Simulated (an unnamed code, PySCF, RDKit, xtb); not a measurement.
# Solving AlNH5Se+, step by step, part 2 of 2

Given the formula AlNH5Se+ (charge +1) and nothing else, which arrangement of the atoms is the most stable in the gas at 1000 K, and what are its properties?

xtb, the unnamed code and PySCF; isolated molecules.

## (12) The ranking

Energies in kcal/mol from c662a; G adds the thermal terms to the CCSD(T)/def2-TZVP energy. The columns left of the relaxed level are at the tight-binding geometries.

```
label             SMILES     spin  GFN2-xTB  HF/STO-3G  r2SCAN-D4/def2-SVP  B3LYP-D3(BJ)/def2-SVP  HF/def2-TZVP  MP2/def2-TZVP  CCSD(T)/def2-TZVP     G  share at equilibrium     T1
c662a   [NH3+][AlH][SeH]  singlet       0.0        0.0                 0.0                    0.0           0.0            0.0                0.0   0.0               100.0 %  0.010
 c665  [NH2][AlH][SeH2+]  singlet      18.9       31.5                21.3                   27.3          28.6           27.3               26.7  20.6               < 0.1 %  0.011
```

Lowest found: c662a, `[NH3+][AlH][SeH]`, a singlet of point group Cs. Bond lengths: Al1–N2 2.008 Å, Al1–Se3 2.272 Å, N2–H4 1.029 Å, N2–H5 1.030 Å, N2–H6 1.030 Å, Al1–H7 1.558 Å, Se3–H8 1.479 Å. Angles: N2–Al1–Se3 108.6°, Al1–N2–H4 114.6°, Al1–N2–H5 112.1°, Al1–N2–H6 112.1°, N2–Al1–H7 109.2°, Se3–Al1–H7 142.2°, Al1–Se3–H8 91.0°, H4–N2–H5 106.2°, H4–N2–H6 106.2°, H5–N2–H6 105.1°.

```xyz
8

Al   -0.2131   -1.6900   -0.7459
N     1.2078   -0.9349    0.4558
Se   -0.6488   -0.1839   -2.3897
H     1.5449   -0.0011    0.1852
H     0.8868   -0.8526    1.4315
H     2.0411   -1.5395    0.4984
H    -0.6280   -3.0987   -0.2269
H    -1.6623   -1.0838   -2.9819
```

## (13) Density, orbitals and dipole (PBE0/def2-TZVPD)

The input, input.yaml:

```yaml
crystal:
  periodic: [false, false, false]
  atoms:
    - {symbol: Al, position_ang: [-0.213086, -1.689992, -0.745927]}
    - {symbol: N, position_ang: [1.207808, -0.934949, 0.455822]}
    - {symbol: Se, position_ang: [-0.648801, -0.183899, -2.389685]}
    - {symbol: H, position_ang: [1.544861, -0.001105, 0.185237]}
    - {symbol: H, position_ang: [0.886823, -0.852551, 1.431456]}
    - {symbol: H, position_ang: [2.041102, -1.539508, 0.498390]}
    - {symbol: H, position_ang: [-0.628002, -3.098682, -0.226880]}
    - {symbol: H, position_ang: [-1.662346, -1.083780, -2.981918]}
basis:
  gaussian: {orbitals: def2-TZVPD}
total_charge: 1
hamiltonian: {xc: {name: PBE0}}
output: {forces: true, orbitals: {seedname: orbitals}}
```

Started as:

```bash
$ dft run input.yaml --threads 2 --pin off --max-ram 4350MiB --events-out events.jsonl --progress --plain --runs-dir runs
```

The program printed (excerpt; [...] marks lines left out):

```text
Warning: RAYON_NUM_THREADS=2 ignored (pool sized by the plan → 2); use --threads N
Functional definition: PBE0
  name "PBE0"
[...]
1181 factors; their error is unknown
[...]
mean field -73501.57332595 eV, -2701.1329985727 hartree, gradient 1.2e-5 eV, S^2 0.000000; 0 other end points of the search recorded, 0 dependent functions left out
[...]
reference -73501.57335960 eV, -2701.1329998093 hartree; 29, 29 occupied and 153, 153 virtual orbitals, 1181 factors
[...]
Atom 3 at     1.544861    -0.001105     0.185237 Å, force    -0.138857    -0.315532     0.060957 eV/Å
Atom 4 at     0.886823    -0.852551     1.431456 Å, force     0.090165    -0.031902    -0.329491 eV/Å
Atom 5 at     2.041102    -1.539508     0.498390 Å, force    -0.284302     0.190297    -0.027317 eV/Å
Atom 6 at    -0.628002    -3.098682    -0.226880 Å, force    -0.004412    -0.021375     0.011363 eV/Å
Atom 7 at    -1.662346    -1.083780    -2.981918 Å, force     0.104115     0.059699     0.084775 eV/Å
Dipole moment:     0.840223    -0.405179     1.336182 e Å
```

It took 5.1 s on 2 threads of Arm Neoverse V2, shared host.

## (14) Frequencies after a tight-binding relaxation (GFN2-xTB)

The input, start.xyz:

```xyz
8
c662a
Al    -0.213086    -1.689992    -0.745927
N      1.207808    -0.934949     0.455822
Se    -0.648801    -0.183899    -2.389685
H      1.544861    -0.001105     0.185237
H      0.886823    -0.852551     1.431456
H      2.041102    -1.539508     0.498390
H     -0.628002    -3.098682    -0.226880
H     -1.662346    -1.083780    -2.981918
```

Started as:

```bash
$ xtb start.xyz --gfn 2 --ohess tight --chrg 1
```

The program printed (excerpt; [...] marks lines left out):

```text
[...]
         ::                     SUMMARY                     ::
         :::::::::::::::::::::::::::::::::::::::::::::::::::::
         :: total energy              -9.323781862255 Eh    ::
         :: gradient norm              0.000097624408 Eh/a0 ::
         :: HOMO-LUMO gap              3.444836350260 eV    ::
         ::.................................................::
         :: SCC energy                -9.401772843290 Eh    ::
         :: -> isotropic ES            0.122132375168 Eh    ::
         :: -> anisotropic ES         -0.004504914435 Eh    ::
         :: -> anisotropic XC         -0.004129870137 Eh    ::
         :: -> dispersion             -0.003034012035 Eh    ::
         :: repulsion energy           0.077990981035 Eh    ::
         :: add. restraining           0.000000000000 Eh    ::
         :: total charge               1.000000000000 e     ::
         :::::::::::::::::::::::::::::::::::::::::::::::::::::
[...]
          | TOTAL ENERGY               -9.323781862255 Eh   |
          | TOTAL ENTHALPY             -9.267364011185 Eh   |
          | TOTAL FREE ENERGY          -9.307262469629 Eh   |
          | GRADIENT NORM               0.000097621089 Eh/α |
[...]
```

## (15) Electronic excitations (TD-CAM-B3LYP/def2-SVPD)

An in-house driver calls PySCF's response routines at TD-CAM-B3LYP/def2-SVPD; it has no typed input.

The program printed:

```text
coarse grid: 31168 points
cycle   1  E = -2701.2189914955  dE = -6.172e-01  |g| = 2.983e-01  |ddm| = 3.298e+00
cycle   2  E = -2701.2445105501  dE = -2.552e-02  |g| = 1.737e-01  |ddm| = 8.629e-01
cycle   3  E = -2701.2556174814  dE = -1.111e-02  |g| = 5.264e-02  |ddm| = 4.895e-01
cycle   4  E = -2701.2562551482  dE = -6.377e-04  |g| = 1.644e-02  |ddm| = 8.851e-02
cycle   5  E = -2701.2562928199  dE = -3.767e-05  |g| = 1.800e-03  |ddm| = 3.344e-02
cycle   6  E = -2701.2562949625  dE = -2.143e-06  |g| = 5.504e-04  |ddm| = 6.757e-03
final grid: 62816 points
cycle   7  E = -2701.2563098862  dE = -1.548e-07  |g| = 4.310e-04  |ddm| = 2.390e-03
cycle   8  E = -2701.2563099050  dE = -1.882e-08  |g| = 4.305e-04  |ddm| = 9.905e-04
cycle   9  E = -2701.2563099418  dE = -3.685e-08  |g| = 3.883e-05  |ddm| = 3.928e-04
cycle  10  E = -2701.2563099433  dE = -1.482e-09  |g| = 2.079e-05  |ddm| = 1.186e-04
cycle  11  E = -2701.2563099436  dE = -3.320e-10  |g| = 3.987e-06  |ddm| = 7.505e-05
converged SCF energy = -2701.2563099436

Static polarisability (au): isotropic 59.095, principal 48.943 54.968 73.375

Singlet excitations
state   eV       nm        f      main configurations
  1   5.1802    239.3   0.07794   H->L 0.93
  2   5.5740    222.4   0.05591   H->L+1 0.57, H->L+2 0.40
  3   5.6343    220.1   0.00130   H->L+2 0.41, H->L+1 0.26, H->L+3 0.23
  4   5.9914    206.9   0.00000   H-1->L 0.95
  5   6.5249    190.0   0.00476   H->L+3 0.71, H->L+2 0.12, H->L+1 0.09
  6   7.1585    173.2   0.03335   H-1->L+1 0.84
  7   7.8555    157.8   0.00139   H->L+5 0.63, H->L+4 0.19
  8   7.8607    157.7   0.34326   H-1->L+2 0.46, H-1->L+3 0.32

Triplet excitations (Tamm-Dancoff, eV): 4.2319 5.0870 5.2780
```

The roots found:

```
excited state  energy (eV)  strength
            1        5.180    0.0779
            2        5.574    0.0559
            3        5.634    0.0013
            4        5.991    0.0000
            5        6.525    0.0048
            6        7.159    0.0333
            7        7.856    0.0014
            8        7.861    0.3433
```

## (16) NMR shieldings (GIAO PBE0/pcSseg-1)

An in-house driver calls PySCF's response routines at GIAO PBE0/pcSseg-1; it has no typed input.

The program printed:

```text
coarse grid: 31168 points
cycle   1  E = -2700.7935315749  dE = -7.235e-01  |g| = 6.832e-01  |ddm| = 2.511e+00
cycle   2  E = -2700.8063180141  dE = -1.279e-02  |g| = 3.654e-01  |ddm| = 7.125e-01
cycle   3  E = -2700.8245696329  dE = -1.825e-02  |g| = 9.865e-02  |ddm| = 4.385e-01
cycle   4  E = -2700.8276743650  dE = -3.105e-03  |g| = 4.148e-02  |ddm| = 1.588e-01
cycle   5  E = -2700.8279385105  dE = -2.641e-04  |g| = 2.697e-03  |ddm| = 3.846e-02
cycle   6  E = -2700.8279400113  dE = -1.501e-06  |g| = 9.798e-04  |ddm| = 4.312e-03
final grid: 62816 points
cycle   7  E = -2700.8279585924  dE =  2.252e-08  |g| = 1.187e-03  |ddm| = 2.144e-03
cycle   8  E = -2700.8279584665  dE =  1.258e-07  |g| = 1.507e-03  |ddm| = 2.234e-03
cycle   9  E = -2700.8279588772  dE = -4.107e-07  |g| = 8.851e-05  |ddm| = 1.175e-03
cycle  10  E = -2700.8279588799  dE = -2.668e-09  |g| = 1.389e-05  |ddm| = 1.140e-04
cycle  11  E = -2700.8279588799  dE = -4.866e-11  |g| = 6.930e-07  |ddm| = 1.587e-05
converged SCF energy = -2700.8279588799

GIAO shielding tensors (ppm)
atom      isotropic    diamagn.    paramagn.     s11        s22        s33       span
  0 Al     325.751     794.205    -468.453    122.021    328.447    526.786    404.765
  1 N      230.338     318.268     -87.930    226.783    230.980    233.250      6.467
  2 Se    2005.613    3000.107    -994.494   1601.681   2198.263   2216.895    615.214
  3 H       27.848      30.523      -2.675     20.957     25.479     37.109     16.153
  4 H       27.964      29.266      -1.303     21.897     22.905     39.089     17.193
  5 H       27.962      26.101       1.861     21.896     22.901     39.090     17.194
  6 H       25.543      26.348      -0.805     21.898     22.680     32.052     10.154
  7 H       28.433      26.029       2.404     19.938     22.629     42.732     22.793
```

Isotropic shieldings, averaged over atoms that the bond graph makes equivalent (absolute, not shifts; non-relativistic, which misses 10 ppm and more beside bromine and heavier atoms):

```
     atoms  shielding (ppm)
       Al1            325.8
        N2            230.3
       Se3           2005.6
H4, H5, H6            27.92
        H7            25.54
        H8            28.43
```

## (17) One electron fewer at the same geometry (PBE0/def2-TZVPD)

The input, input.yaml:

```yaml
crystal:
  periodic: [false, false, false]
  atoms:
    - symbol: Al
      position_ang: [-0.213086, -1.689992, -0.745927]
    - symbol: "N"
      position_ang: [1.207808, -0.934949, 0.455822]
    - symbol: Se
      position_ang: [-0.648801, -0.183899, -2.389685]
    - symbol: H
      position_ang: [1.544861, -0.001105, 0.185237]
    - symbol: H
      position_ang: [0.886823, -0.852551, 1.431456]
    - symbol: H
      position_ang: [2.041102, -1.539508, 0.498390]
    - symbol: H
      position_ang: [-0.628002, -3.098682, -0.226880]
    - symbol: H
      position_ang: [-1.662346, -1.083780, -2.981918]
basis:
  gaussian: {orbitals: def2-TZVPD}
total_charge: 2
magnetization: {spin_polarized: true, initial_magnetization: 1}
hamiltonian: {xc: {name: PBE0}}
```

Started as:

```bash
$ dft run input.yaml --threads 2 --pin off --max-ram 4350MiB --events-out events.jsonl --progress --plain --runs-dir runs
```

The program printed (excerpt; [...] marks lines left out):

```text
Warning: RAYON_NUM_THREADS=2 ignored (pool sized by the plan → 2); use --threads N
[... 2 set-up lines as earlier in the session ...]
[...]
1181 factors; their error is unknown
[...]
mean field -73487.33792221 eV, -2700.6098571346 hartree, gradient 6.6e-5 eV, S^2 0.754038; 2 other end points of the search recorded, 0 dependent functions left out
reference -73487.33795364 eV, -2700.6098582896 hartree; 29, 28 occupied and 153, 154 virtual orbitals, 1181 factors
Total energy: -73487.33795364 eV, -2700.6098582896 hartree
```

Wall time 7.8 s (2 threads of Arm Neoverse V2, shared host); peak memory 0.56 GiB.

Difference from the parent: 14.24 eV.

## (18) One electron more at the same geometry (PBE0/def2-TZVPD)

The input, input.yaml:

```yaml
crystal:
  periodic: [false, false, false]
  atoms:
    - {symbol: Al, position_ang: [-0.213086, -1.689992, -0.745927]}
    - {symbol: "N", position_ang: [1.207808, -0.934949, 0.455822]}
    - {symbol: Se, position_ang: [-0.648801, -0.183899, -2.389685]}
    - {symbol: H, position_ang: [1.544861, -0.001105, 0.185237]}
    - {symbol: H, position_ang: [0.886823, -0.852551, 1.431456]}
    - {symbol: H, position_ang: [2.041102, -1.539508, 0.498390]}
    - {symbol: H, position_ang: [-0.628002, -3.098682, -0.226880]}
    - {symbol: H, position_ang: [-1.662346, -1.083780, -2.981918]}
basis:
  gaussian:
    orbitals: def2-TZVPD
scf:
  lower_state_search: "off"
hamiltonian:
  xc: pbe0
magnetization:
  spin_polarized: true
  initial_magnetization: 1
```

Started as:

```bash
$ dft run input.yaml --threads 2 --pin off --max-ram 4350MiB --events-out events.jsonl --progress --plain --runs-dir runs
```

The program printed (excerpt; [...] marks lines left out):

```text
Warning: RAYON_NUM_THREADS=2 ignored (pool sized by the plan → 2); use --threads N
[... 2 set-up lines as earlier in the session ...]
[...]
1181 factors; their error is unknown
[...]
mean field -73506.04262705 eV, -2701.2972423589 hartree, gradient 1.6e-6 eV, S^2 0.757011; 0 other end points of the search recorded, 0 dependent functions left out
reference -73506.04267627 eV, -2701.2972441676 hartree; 30, 29 occupied and 152, 153 virtual orbitals, 1181 factors
Total energy: -73506.04267627 eV, -2701.2972441676 hartree
Checks for a lower state left out: stability, starts, cluster_reference, orbital_swaps, neighbouring_geometries, increment
```

Wall time 7.5 s (2 threads of Arm Neoverse V2, shared host); peak memory 0.56 GiB.

Parent less the species with the added electron: 4.47 eV.

## (19) The triplet at the same geometry (PBE0/def2-TZVPD)

input.yaml, as its differences from that of step 18:

```diff
@@ -14,8 +14,7 @@
     orbitals: def2-TZVPD
-scf:
-  lower_state_search: "off"
-hamiltonian:
-  xc: pbe0
+total_charge: 1
 magnetization:
   spin_polarized: true
-  initial_magnetization: 1
+  initial_magnetization: 2
+hamiltonian:
+  xc: {name: PBE0}
```

Started as:

```bash
$ dft run input.yaml --threads 2 --pin off --max-ram 4350MiB --events-out events.jsonl --progress --plain --runs-dir runs
```

The program printed (excerpt; [...] marks lines left out):

```text
Warning: RAYON_NUM_THREADS=2 ignored (pool sized by the plan → 2); use --threads N
[... 2 set-up lines as earlier in the session ...]
[...]
1181 factors; their error is unknown
[...]
mean field -73497.30177377 eV, -2700.9760219256 hartree, gradient 9.4e-6 eV, S^2 2.012995; 6 other end points of the search recorded, 0 dependent functions left out
reference -73497.30181381 eV, -2700.9760233971 hartree; 30, 28 occupied and 152, 154 virtual orbitals, 1181 factors
Total energy: -73497.30181381 eV, -2700.9760233971 hartree
```

Run time: 12 s. Hardware: 2 threads of Arm Neoverse V2, shared host; peak memory 0.57 GiB.

It lies 4.27 eV above the singlet.

## (20) Stability of the closed-shell solution (PBE0/def2-SVP)

The input, mol.xyz:

```xyz
8

Al    -0.213086    -1.689992    -0.745927
N      1.207808    -0.934949     0.455822
Se    -0.648801    -0.183899    -2.389685
H      1.544861    -0.001105     0.185237
H      0.886823    -0.852551     1.431456
H      2.041102    -1.539508     0.498390
H     -0.628002    -3.098682    -0.226880
H     -1.662346    -1.083780    -2.981918
```

The input, calc.py:

```python
from pyscf import gto, dft

mol = gto.M(
    atom='mol.xyz',
    max_memory=3100,
    charge=1,
    basis='def2-svp',
    verbose=3,
)

ks = dft.RKS(mol, xc='pbe0')
ks = ks.density_fit(auxbasis='def2-universal-jkfit')
ks.max_cycle = 100
ks.grids.level = 3
ks.kernel()
if not ks.converged:
    ks = ks.newton().run(ks.mo_coeff, ks.mo_occ)

e_final = ks.e_tot
print(f'total energy: {e_final:.8f} hartree')
mo_i, mo_e, stable_i, stable_e = ks.stability(internal=True, external=True, return_status=True)
print('stable: internal', stable_i, 'external', stable_e)
```

Started as:

```bash
$ OMP_NUM_THREADS=2 python calc.py
```

The program printed:

```text
converged SCF energy = -2700.68863127471
total energy: -2700.68863127 hartree
<class 'pyscf.df.df_jk.DFRKS'> wavefunction is stable in the internal stability analysis
<class 'pyscf.df.df_jk.DFRKS'> wavefunction is stable in the real -> complex stability analysis
<class 'pyscf.df.df_jk.DFRKS'> wavefunction is stable in the RHF/RKS -> UHF/UKS stability analysis
stable: internal True external True
```

## (21) Results

This closing draws on all 2 parts.

```
                                                        quantity                                                                               value
                                          lowest structure found                                                       [NH3+][AlH][SeH], singlet, Cs
                                                   next finalist                               [NH2][AlH][SeH2+], singlet, 20.6 kcal/mol higher in G
                       share at equilibrium, among the finalists                                                                             100.0 %
                                                          funnel  19 starts, 14 minima at GFN2-xTB, 7 screening runs, 1 rescued, 3 relaxed, 2 ranked
harmonic wavenumbers, lowest and highest (B3LYP-D3(BJ)/def2-SVP)                                                                    60 and 3493 cm⁻¹
                             rotational constants, same geometry                                                         0.471, 0.0755, 0.06575 cm⁻¹
                                   HOMO energy (PBE0/def2-TZVPD)                                                                           -11.97 eV
                                   LUMO energy (PBE0/def2-TZVPD)                                                                            -6.06 eV
                                 HOMO–LUMO gap (PBE0/def2-TZVPD)                                                                             5.91 eV
                      lowest excitation (TD-CAM-B3LYP/def2-SVPD)                                                                 5.18 eV (f = 0.078)
             lowest triplet excitation, same level, Tamm-Dancoff                                                                             4.23 eV
                                      vertical ionisation energy                                                                            14.24 eV
                  vertical recombination energy (electron added)                                                                             4.47 eV
                                   vertical triplet less singlet                                                                            +4.27 eV
```

In words: The lowest structure found is `[NH3+][AlH][SeH]`. The margin of 20.6 kcal/mol over the next finalist is beyond the usual error of the last level; it says nothing of structures that weren't ranked. GFN2-xTB, HF/STO-3G, r2SCAN-D4/def2-SVP, B3LYP-D3(BJ)/def2-SVP, HF/def2-TZVP and MP2/def2-TZVP already put its bonding pattern lowest among the structures in one piece. The search is not exhaustive (a finite list of starts, one conformer a finalist), so a lower isomer can't be ruled out. Patterns outside the rules of the enumeration were met only by chance.
